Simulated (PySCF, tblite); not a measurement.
**C2H11ClSeSi3: geometry, infrared bands and NMR shifts**

Wanted: the infrared bands and NMR shifts of C2H11ClSeSi3 (`C[Se][Si@H](C[SiH3])[SiH2]Cl`), by calculation.

Computed with tblite 0.8.0 and PySCF 2.14.0, with density-fitted response routines of our own, on a single molecule in the gas phase. Atoms count from 0, in the outputs and in this text.

### 1 Starting geometry

18 atoms, charge 0, multiplicity 1; geometry from: force field or distance geometry start.

Bonds of the start (Å): C0–Se1 1.94, Se1–Si2 2.27, Si2–C3 1.84, C3–Si4 1.87, Si2–Si5 2.25, Si5–Cl6 2.10, C0–H7 1.12, C0–H8 1.11, C0–H9 1.11, Si2–H10 1.47, C3–H11 1.09, C3–H12 1.13, Si4–H13 1.48, Si4–H14 1.46, Si4–H15 1.48, Si5–H16 1.47, Si5–H17 1.47.

### 2 Optimising the geometry with GFN2-xTB

The job: settings as JSON, then the geometry in Å.

```
{"job": {"kind": "relax", "xc": "GFN2-xTB", "basis": "xTB"}, "charge": 0, "multiplicity": 1}
C     -2.711500    -1.239200    -0.265000
Se    -1.064200    -1.557800    -1.235600
Si     0.234200     0.289000    -0.992900
C      1.429300     0.055400     0.386200
Si     2.859100    -0.994700    -0.219900
Si    -1.139600     1.987800    -0.455400
Cl    -0.027600     3.672200     0.124400
H     -2.570900    -1.391600     0.834800
H     -3.534400    -1.889300    -0.615400
H     -2.990500    -0.182500    -0.428100
H      0.939500     0.542900    -2.257900
H      1.856200     1.022400     0.668600
H      0.965200    -0.485800     1.261900
H      2.612100    -1.431800    -1.608000
H      2.938400    -2.164800     0.641900
H      4.102600    -0.198700    -0.207500
H     -1.957100     2.373000    -1.615600
H     -1.949600     1.599600     0.707000
```

Started as:

```console
OMP_NUM_THREADS=1 python probes_run.py task.json out
```

The driver reads the jobs from task.json and runs them one after another.

Output:

```text
step      E/eV     max force
  0    -621.38725    1.559
  1    -621.53580    0.961
  2    -621.61913    0.737
  3    -621.65060    0.517
  4    -621.68253    0.453
  5    -621.70410    0.356
  6    -621.72568    0.342
  7    -621.74640    0.306
  8    -621.76742    0.351
  9    -621.78609    0.366
 10    -621.80551    0.399
 11    -621.82186    0.402
 12    -621.82999    0.259
 13    -621.83366    0.139
 14    -621.83631    0.114
 15    -621.83874    0.146
 16    -621.84155    0.195
 17    -621.84434    0.188
 18    -621.84669    0.134
 19    -621.84834    0.093
 20    -621.84966    0.098
 21    -621.85115    0.121
 22    -621.85286    0.123
 23    -621.85441    0.098
 24    -621.85551    0.081
 25    -621.85627    0.090
 26    -621.85703    0.076
 27    -621.85793    0.090
 28    -621.85867    0.073
 29    -621.85919    0.063
 30    -621.85968    0.072
 31    -621.86027    0.082
 32    -621.86085    0.069
 33    -621.86129    0.047
 34    -621.86159    0.034
 35    -621.86189    0.047
 36    -621.86235    0.067
 37    -621.86300    0.071
 38    -621.86375    0.060
 39    -621.86447    0.056
 40    -621.86516    0.072
 41    -621.86588    0.083
 42    -621.86664    0.071
 43    -621.86743    0.078
 44    -621.86828    0.074
 45    -621.86928    0.086
 46    -621.87042    0.088
 47    -621.87145    0.073
 48    -621.87224    0.063
 49    -621.87291    0.078
 50    -621.87364    0.099
 51    -621.87435    0.095
 52    -621.87518    0.099
 53    -621.87587    0.100
 54    -621.87653    0.064
 55    -621.87723    0.074
 56    -621.87821    0.077
 57    -621.87874    0.042
 58    -621.87897    0.043
 59    -621.87914    0.045
 60    -621.87940    0.044
 61    -621.88006    0.038
 62    -621.88051    0.049
 63    -621.88084    0.049
 64    -621.88110    0.044
 65    -621.88154    0.062
 66    -621.88216    0.063
 67    -621.88287    0.060
 68    -621.88352    0.084
 69    -621.88422    0.094
 70    -621.88508    0.079
 71    -621.88597    0.080
 72    -621.88663    0.057
 73    -621.88700    0.062
 74    -621.88730    0.060
 75    -621.88773    0.063
 76    -621.88849    0.090
 77    -621.88933    0.084
 78    -621.89004    0.064
 79    -621.89069    0.071
 80    -621.89150    0.077
 81    -621.89263    0.101
 82    -621.89373    0.094
 83    -621.89439    0.053
 84    -621.89469    0.058
 85    -621.89499    0.053
 86    -621.89545    0.064
 87    -621.89654    0.063
 88    -621.89726    0.061
 89    -621.89790    0.058
 90    -621.89846    0.070
 91    -621.89925    0.095
 92    -621.90039    0.101
 93    -621.90202    0.124
 94    -621.90368    0.135
 95    -621.90469    0.103
 96    -621.90522    0.059
 97    -621.90580    0.050
 98    -621.90635    0.074
 99    -621.90688    0.071
100    -621.90761    0.054
101    -621.90827    0.039
102    -621.90877    0.044
103    -621.90912    0.043
104    -621.90950    0.087
105    -621.90998    0.050
106    -621.91092    0.051
107    -621.91285    0.060
108    -621.91344    0.088
109    -621.91462    0.083
110    -621.91585    0.076
111    -621.91708    0.069
112    -621.91793    0.059
113    -621.91862    0.062
114    -621.91924    0.096
115    -621.91986    0.063
116    -621.92106    0.062
117    -621.92185    0.071
118    -621.92269    0.048
119    -621.92306    0.055
120    -621.92343    0.045
121    -621.92384    0.044
122    -621.92437    0.045
123    -621.92453    0.034
124    -621.92473    0.029
125    -621.92495    0.029
126    -621.92520    0.030
127    -621.92547    0.030
128    -621.92566    0.026
129    -621.92579    0.025
130    -621.92595    0.026
131    -621.92615    0.040
132    -621.92636    0.042
133    -621.92652    0.031
134    -621.92664    0.025
135    -621.92675    0.029
136    -621.92689    0.026
137    -621.92696    0.021
138    -621.92703    0.022
139    -621.92707    0.017
140    -621.92712    0.018
141    -621.92718    0.021
142    -621.92725    0.020
143    -621.92731    0.021
144    -621.92735    0.016
145    -621.92738    0.013
146    -621.92741    0.013
147    -621.92745    0.019
148    -621.92751    0.025
149    -621.92758    0.025
150    -621.92767    0.020
151    -621.92776    0.027
152    -621.92786    0.033
153    -621.92798    0.034
154    -621.92809    0.028
155    -621.92816    0.016
156    -621.92820    0.017
157    -621.92824    0.019
158    -621.92829    0.018
159    -621.92834    0.017
160    -621.92840    0.019
161    -621.92844    0.019
162    -621.92847    0.016
163    -621.92850    0.010
```

Along the way: (not every step is listed)

| step | energy from step 0 (eV) | largest force (eV/Å) |
| --- | --- | --- |
| 0 | 0.0000 | 1.5592 |
| 1 | -0.1486 | 0.9606 |
| 2 | -0.2319 | 0.7370 |
| 3 | -0.2634 | 0.5168 |
| 4 | -0.2953 | 0.4529 |
| 5 | -0.3169 | 0.3564 |
| 6 | -0.3384 | 0.3420 |
| 7 | -0.3591 | 0.3062 |
| 8 | -0.3802 | 0.3510 |
| 23 | -0.4672 | 0.0982 |
| 38 | -0.4765 | 0.0598 |
| 53 | -0.4886 | 0.0999 |
| 68 | -0.4963 | 0.0836 |
| 83 | -0.5071 | 0.0535 |
| 98 | -0.5191 | 0.0744 |
| 113 | -0.5314 | 0.0615 |
| 128 | -0.5384 | 0.0258 |
| 143 | -0.5401 | 0.0214 |
| 158 | -0.5410 | 0.0179 |
| 159 | -0.5411 | 0.0166 |
| 160 | -0.5412 | 0.0188 |
| 161 | -0.5412 | 0.0192 |
| 162 | -0.5412 | 0.0161 |
| 163 | -0.5412 | 0.0099 |

Close pairs (by a distance rule), those that changed most:

| bond | before (Å) | after (Å) | change (Å) |
| --- | --- | --- | --- |
| Si2–Si5 | 2.250 | 2.333 | +0.083 |
| Si5–Cl6 | 2.100 | 2.023 | -0.077 |
| Si2–C3 | 1.840 | 1.910 | +0.070 |
| C3–H12 | 1.129 | 1.092 | -0.037 |
| Se1–Si2 | 2.271 | 2.308 | +0.037 |
| C3–Si4 | 1.875 | 1.910 | +0.035 |
| C0–H7 | 1.119 | 1.086 | -0.033 |
| C0–Se1 | 1.938 | 1.960 | +0.021 |

The end geometry stands in the next job.

### 3 Vibrational analysis with GFN2-xTB

The job: settings as JSON, then the geometry in Å.

```
{"job": {"kind": "ir", "xc": "GFN2-xTB", "basis": "xTB"}, "charge": 0, "multiplicity": 1}
C     -2.376661    -1.346343    -0.447612
Se    -1.029904    -1.232883    -1.866752
Si     0.176239     0.556658    -1.049827
C      1.309645    -0.031415     0.370364
Si     2.704704    -1.245019    -0.108738
Si    -1.242087     2.265759    -0.337018
Cl    -0.081498     3.886376     0.006814
H     -1.884734    -1.513285     0.506519
H     -3.022620    -2.188053    -0.680025
H     -2.953533    -0.425567    -0.426331
H      0.986772     0.893680    -2.226995
H      1.755513     0.847827     0.835800
H      0.695622    -0.499500     1.142246
H      2.123591    -2.463292    -0.667389
H      3.458499    -1.563018     1.107677
H      3.581280    -0.592345    -1.081466
H     -2.281034     2.676281    -1.282515
H     -1.928554     1.980456     0.928830
```

Output:

```text
mode    cm-1     km/mol
  1      13.7      2.09
  2      26.7      0.84
  3      34.8      1.42
  4      65.6      1.83
  5      77.9      2.83
  6      93.8      1.49
  7     109.8      0.51
  8     114.4      0.21
  9     131.6      1.44
 10     180.5      2.21
 11     188.5      4.57
 12     328.1     20.28
 13     382.1     16.27
 14     435.6     44.53
 15     486.8      8.12
 16     504.0     39.64
 17     518.8     46.31
 18     563.0     12.36
 19     573.2      9.20
 20     587.1    411.38
 21     619.1    113.32
 22     665.9    255.86
 23     692.7    204.12
 24     707.6    175.12
 25     775.2    194.68
 26     780.4    589.50
 27     783.3    195.22
 28     798.5     65.24
 29     804.5     98.15
 30     885.5      5.45
 31     890.0     10.41
 32    1008.9      5.17
 33    1124.4    113.85
 34    1287.9     10.64
 35    1436.5      9.82
 36    1442.1      4.19
 37    1445.9      3.16
 38    2185.7     45.38
 39    2200.1    322.16
 40    2238.6    139.12
 41    2244.8    371.73
 42    2267.8    276.43
 43    2288.9    210.58
 44    2958.6     22.66
 45    2978.4     20.95
 46    3007.8     12.14
 47    3018.0     15.51
 48    3033.6      6.38
```

The strongest bands and the atoms that carry them (share of the mass-weighted mode):

| cm⁻¹ | km/mol | atoms |
| --- | --- | --- |
| 587 | 411.4 | H10 66 %, Si2 14 % |
| 666 | 255.9 | C3 39 %, H17 14 %, Si2 12 %, Si4 11 % |
| 693 | 204.1 | H17 36 %, H16 26 %, H10 12 % |
| 780 | 589.5 | H13 20 %, H14 20 %, Si4 19 %, C3 17 % |
| 2200 | 322.2 | H10 62 %, H17 31 % |
| 2245 | 371.7 | H14 96 % |
| 2268 | 276.4 | H15 96 % |
| 2289 | 210.6 | H13 97 % |

### 4 Shielding tensors: PBE0/pcSseg-1

The job, as its differences from that of step 3:

```diff
@@ -1,2 +1,2 @@
-{"job": {"kind": "ir", "xc": "GFN2-xTB", "basis": "xTB"}, "charge": 0, "multiplicity": 1}
+{"job": {"kind": "nmr", "xc": "PBE0", "basis": "pcSseg-1"}, "charge": 0, "multiplicity": 1}
 C     -2.376661    -1.346343    -0.447612
```

With the program's defaults for keys left out, this is: GIAO PBE0/pcSseg-1 NMR shielding, non-relativistic, gas phase.

Output:

```text
coarse grid: 70440 points
cycle   1  E = -3811.8630732510  dE = -7.695e-01  |g| = 7.633e-01  |ddm| = 3.955e+00
cycle   2  E = -3811.8504850208  dE =  1.259e-02  |g| = 5.851e-01  |ddm| = 9.187e-01
cycle   3  E = -3811.9114352555  dE = -6.095e-02  |g| = 1.634e-01  |ddm| = 6.629e-01
cycle   4  E = -3811.9185940139  dE = -7.159e-03  |g| = 3.089e-02  |ddm| = 1.924e-01
cycle   5  E = -3811.9187944028  dE = -2.004e-04  |g| = 8.522e-03  |ddm| = 4.207e-02
cycle   6  E = -3811.9188146666  dE = -2.026e-05  |g| = 1.863e-03  |ddm| = 1.286e-02
cycle   7  E = -3811.9188154049  dE = -7.383e-07  |g| = 5.011e-04  |ddm| = 2.606e-03
final grid: 142112 points
cycle   8  E = -3811.9187556293  dE = -1.161e-07  |g| = 7.065e-04  |ddm| = 4.027e-03
cycle   9  E = -3811.9187555627  dE =  6.655e-08  |g| = 9.494e-04  |ddm| = 2.003e-03
cycle  10  E = -3811.9187557347  dE = -1.720e-07  |g| = 5.089e-05  |ddm| = 1.087e-03
cycle  11  E = -3811.9187557354  dE = -6.921e-10  |g| = 1.501e-05  |ddm| = 7.627e-05
converged SCF energy = -3811.9187557354

GIAO shielding tensors (ppm)
atom      isotropic    diamagn.    paramagn.     s11        s22        s33       span
  0 C      178.696     250.107     -71.410    167.602    176.470    192.018     24.416
  1 Se    2012.994    3002.088    -989.094   1813.636   1839.350   2385.998    572.362
  2 Si     371.410     880.540    -509.131    304.588    399.242    410.400    105.812
  3 C      195.588     260.152     -64.564    187.235    195.672    203.858     16.623
  4 Si     423.499     879.201    -455.701    395.947    411.597    462.955     67.008
  5 Si     381.058     878.230    -497.171    334.903    363.219    445.052    110.149
  6 Cl    1072.689    1148.003     -75.314   1000.232   1089.414   1128.421    128.188
  7 H       29.777      32.213      -2.436     23.133     28.633     37.566     14.433
  8 H       30.054      28.793       1.261     23.452     26.654     40.057     16.605
  9 H       30.067      30.612      -0.546     23.143     28.618     38.438     15.294
 10 H       26.779      29.907      -3.128     23.724     24.788     31.826      8.102
 11 H       31.584      32.917      -1.332     24.421     30.471     39.861     15.441
 12 H       31.633      34.988      -3.354     26.999     30.274     37.627     10.629
 13 H       27.421      28.735      -1.314     22.638     28.096     31.529      8.891
 14 H       27.607      28.111      -0.504     23.706     25.138     33.977     10.272
 15 H       27.845      28.548      -0.703     24.115     26.007     33.414      9.299
 16 H       26.247      28.085      -1.838     21.299     26.397     31.045      9.746
 17 H       26.237      29.325      -3.088     21.506     26.776     30.428      8.922
```

Wall time 57 s (1 thread of Arm Neoverse V2, shared host); peak memory 1 GiB.

The references, computed at this level on geometries of the same kind, shield at (ppm): ¹H TMS 31.72, ¹³C TMS 186.9, ²⁹Si TMS 349.2, ⁷⁷Se Me2Se 1758, ³⁵Cl HCl 950. Their shielding less the atom's gives the shift. The references are single molecules in the gas phase. Atoms listed in one row are averaged.

| atoms | environment | σ (ppm) | δ (ppm) |
| --- | --- | --- | --- |
| C0 | methyl carbon bonded to Se | 178.7 | 8.2 |
| C3 | sp3 CH2 bonded to 2 Si | 195.6 | -8.7 |
| H17 | hydrogen on a silicon bonded to Cl, Si | 26.24 | 5.48 |
| H16 | hydrogen on a silicon bonded to Cl, Si | 26.25 | 5.47 |
| H10 | hydrogen on a silicon bonded to C, Se, Si | 26.78 | 4.94 |
| H13, H14, H15 | hydrogen on a silicon bonded to C | 27.62 | 4.09 |
| H7, H8, H9 | hydrogen on a methyl carbon bonded to Se | 29.97 | 1.75 |
| H11 | hydrogen on an sp3 CH2 bonded to 2 Si | 31.58 | 0.13 |
| H12 | hydrogen on an sp3 CH2 bonded to 2 Si | 31.63 | 0.08 |
| Se1 | selenium bonded to C, Si | 2013 | -255 |
| Si2 | silicon bonded to C, Se, Si, H | 371.4 | -22.3 |
| Si5 | silicon bonded to Cl, Si, 2 H | 381.1 | -31.9 |
| Si4 | silicon bonded to C, 3 H | 423.5 | -74.3 |
| Cl6 | chlorine bonded to Si | 1073 | -123 |

The run also stored atomic charges by several schemes (e):

| atoms | Mulliken | IAO | Hirshfeld | ESP fit |
| --- | --- | --- | --- | --- |
| C0 | -0.36 | -0.53 | -0.13 | -0.55 |
| Se1 | -0.37 | -0.10 | -0.05 | -0.15 |
| Si2 | 0.46 | 0.48 | 0.23 | 0.13 |
| C3 | -0.84 | -0.81 | -0.25 | -0.33 |
| Si4 | 0.51 | 0.61 | 0.31 | 0.46 |
| Si5 | 0.41 | 0.50 | 0.25 | 0.13 |
| Cl6 | -0.32 | -0.31 | -0.13 | -0.15 |

Mayer bond orders: C0–Se1 1.02, Se1–Si2 0.94, Si2–C3 0.89, C3–Si4 0.90, Si2–Si5 0.88, Si5–Cl6 0.94.

Orbitals, density, ELF and potential are computed afterwards from the orbital file.

Frontier orbitals at PBE0/pcSseg-1, with the share of their density that lies nearest to each atom:

| orbital | energy (eV) | lies on |
| --- | --- | --- |
| HOMO | -6.57 | Se1 77 % |
| LUMO | -0.90 | Si2, Si5 about 18 % each; Cl6 13 %; Se1 12 % |

ELF in a plane through or near 6 of the atoms.

Ten even steps from ' ' (0.00) to '@' (1.00):
```
                                                        
                                ......                  
                            ::==++**++--..              
                        ..==##%%++##%%##--              
                        ..++%%%%++==##**::              
                          ..++####%%%%::                
                    ....      ::++....::====..          
            ..    ::++++::::==##..%%%%::####--          
          ::----::++++**%%**==%%%%..  --==--..          
        ::==..::  @@%%++@@##::==**--..                  
      ..==++..**##++%%++++==--::                        
        ..::====++==..    ........--%%@@@@%%            
          ..%%@@@@%%..    ::..::**==%%@@@@@@            
            ##@@@@%%    ......--==----++--..            
            ::++**..            ++@@@@%%--              
                                ++@@@@@@**              
                                ..**%%++                
                                                        
                                                        
                                                        
```
The map spans 13.0 Å across and 12.5 Å up, centred on the molecule. Atoms in the plane (x, y in Å): C0 (1.8, -2.1), Si4 (-3.0, -0.2), Si5 (2.0, 1.7), Cl6 (1.4, 3.6), H8 (2.1, -3.1), H9 (2.6, -1.4).

On the surface of density 0.002 e/bohr³ the electrostatic potential runs from -0.79 V near Se1 to 1.24 V near H9.

### 5 What came out

| quantity | value |
| --- | --- |
| strongest single infrared mode (GFN2-xTB) | 780 cm⁻¹, 590 km/mol |
| zero-point energy (GFN2-xTB) | 71.5 kcal/mol |
| ¹³C shifts against TMS (PBE0/pcSseg-1) | 8.2, -8.7 ppm |
| ¹H shifts against TMS (PBE0/pcSseg-1, means over atoms taken as alike) | 5.48, 5.47, 4.94, 4.09, 1.75, 0.13, 0.08 ppm |
| ⁷⁷Se shifts against Me2Se (PBE0/pcSseg-1) | -255 ppm |
| ²⁹Si shifts against TMS (PBE0/pcSseg-1) | -22.3, -31.9, -74.3 ppm |
| ³⁵Cl shifts against HCl (PBE0/pcSseg-1) | -123 ppm |
| surface potential, least and greatest | -0.79 V and 1.24 V |

The optimisation took 163 steps and gained 0.541 eV; among the close pairs (by a distance rule), Si2–Si5 changed most, from 2.250 to 2.333 Å. All 48 modes are real, so the xTB geometry is a minimum. Unscaled tight-binding wavenumbers are off by several per cent, some by more. Its intensities can rank the bands wrongly. At PBE0/pcSseg-1: Shielding is most anisotropic at Se1 (span 572 ppm, paramagnetic term -989 ppm). At PBE0/pcSseg-1, counted by nearest atom on the grid, the HOMO lies on Se1 77 %, the LUMO on Si2, Si5 about 18 % each; Cl6 13 %. Spin-orbit coupling is left out, which matters for shieldings and couplings at and beside the heavy atoms.
